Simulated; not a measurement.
**r2SCAN0/STO-3G run of CHF3 (trifluoromethane)**

Aim: the electronic atomisation energy of CHF3 (trifluoromethane) at r2SCAN0/STO-3G, from 4 runs. 

The results are computed with an electronic-structure code.

40 further runs of the same task are left out: 6 that didn't finish, 34 set aside as unsound or not needed.

## (1) Starting point

CHF3 has 5 atoms, charge 0, and is taken as a singlet. SMILES: `FC(F)F`. The shape is that of a PBE0-D4/def2-TZVP optimisation.

Bond lengths: F1–C2 1.331 Å, C2–F3 1.331 Å, C2–F4 1.331 Å, C2–H5 1.093 Å. Angles: F1–C2–F3 108.5°, F1–C2–F4 108.5°, F3–C2–F4 108.5°, F1–C2–H5 110.4°, F3–C2–H5 110.4°, F4–C2–H5 110.4°.

## (2) A single-point energy at r2SCAN0/STO-3G

run.yaml

```yaml
crystal:
  periodic: [false, false, false]
  atoms:
    - {symbol: F, position_ang: [-0.668650, -0.329700, 1.079190]}
    - {symbol: C, position_ang: [0.019500, 0.056360, 0.006820]}
    - {symbol: F, position_ang: [1.047350, -0.773770, -0.157470]}
    - {symbol: F, position_ang: [-0.772570, -0.035090, -1.059420]}
    - {symbol: H, position_ang: [0.374370, 1.082210, 0.130870]}
basis:
  gaussian:
    orbitals: STO-3G
hamiltonian:
  xc: {name: r2SCAN0}
accuracy: high
```

Started as:

```
dft run run.yaml --threads 1 --pin off --max-ram 3480MiB --events-out events.jsonl --progress --plain --runs-dir runs
```

The program printed:

```text
Warning: RAYON_NUM_THREADS=1 ignored (pool sized by the plan → 1); use --threads N
Functional definition: r2SCAN0
  name "r2SCAN0"
  parameter a = 0.25
  parameter k0 = 0.174
  parameter k1 = 0.065
  parameter a1 = 4.9479
  exchange = (1 - a)*r2scan_x(k0 = k0, k1 = k1, a1 = a1) + a*exact_x
  correlation = r2scan_c
392 factors; integrals over basis functions are off by at most 4.6e-8 eV
mean field evaluation 1: about -9066.8270 eV, gradient 2.9e1 eV
mean field evaluation 2: about -9067.7196 eV, gradient 2.4e1 eV
mean field evaluation 4: about -9069.2355 eV, gradient 2.0e-1 eV
mean field evaluation 8: about -9069.2390 eV, gradient 7.4e-4 eV
mean field evaluation 16: about -9069.2390 eV, gradient 2.6e-8 eV
mean field -9069.23899314 eV, -333.2883856468 hartree, gradient 2.5e-8 eV, S^2 0.000000; 0 other end points of the search recorded, 0 dependent functions left out
reference -9069.23899329 eV, -333.2883856524 hartree; 17, 17 occupied and 4, 4 virtual orbitals, 392 factors
Total energy: -9069.23899329 eV, -333.2883856524 hartree
```

Wall time 2.2 s (1 thread of Arm Neoverse V2, shared host); peak memory 0.14 GiB.

## (3) The C atom

input.yaml

```yaml
crystal:
  periodic: [false, false, false]
  atoms:
    - {symbol: C, position_ang: [0.000000, 0.000000, 0.000000]}
basis:
  gaussian:
    orbitals: STO-3G
magnetization:
  spin_polarized: true
  initial_magnetization: 2
hamiltonian:
  xc: {name: r2SCAN0}
accuracy: high
```

Run the same way, it converges to -37.33469 Eh (log not shown).

## (4) The F atom at the same level

job.yaml

```yaml
basis:
  gaussian: {orbitals: STO-3G}
crystal:
  periodic: [false, false, false]
  atoms:
    - {symbol: F, position_ang: [0.000000, 0.000000, 0.000000]}
magnetization: {spin_polarized: true, initial_magnetization: 1}
hamiltonian: {xc: {name: r2SCAN0}}
accuracy: high
```

Run the same way, it converges to -98.26148 Eh (log not shown).

## (5) The H atom

run.yaml

```yaml
crystal:
  periodic: [false, false, false]
  atoms:
    - {symbol: H, position_ang: [0.000000, 0.000000, 0.000000]}
basis:
  gaussian:
    orbitals: STO-3G
accuracy: high
magnetization:
  spin_polarized: true
  initial_magnetization: 1
hamiltonian:
  xc: {name: r2SCAN0}
```

Run the same way, it converges to -0.46649 Eh (log not shown).

## (6) What came out

Level: r2SCAN0/STO-3G.

```
                     quantity          value
       molecule: total energy  -333.28839 Eh
         C atom: total energy   -37.33469 Eh
                 C atom: ⟨S²⟩          2.000
         F atom: total energy   -98.26148 Eh
                 F atom: ⟨S²⟩          0.750
         H atom: total energy    -0.46649 Eh
                 H atom: ⟨S²⟩          0.750
electronic atomisation energy      19.124 eV
```

In words: Taking the molecule apart into free atoms costs 19.12 eV (1845 kJ/mol), before zero-point energy and without spin-orbit coupling. In a minimal basis such a difference can be off by several eV, whatever the method.
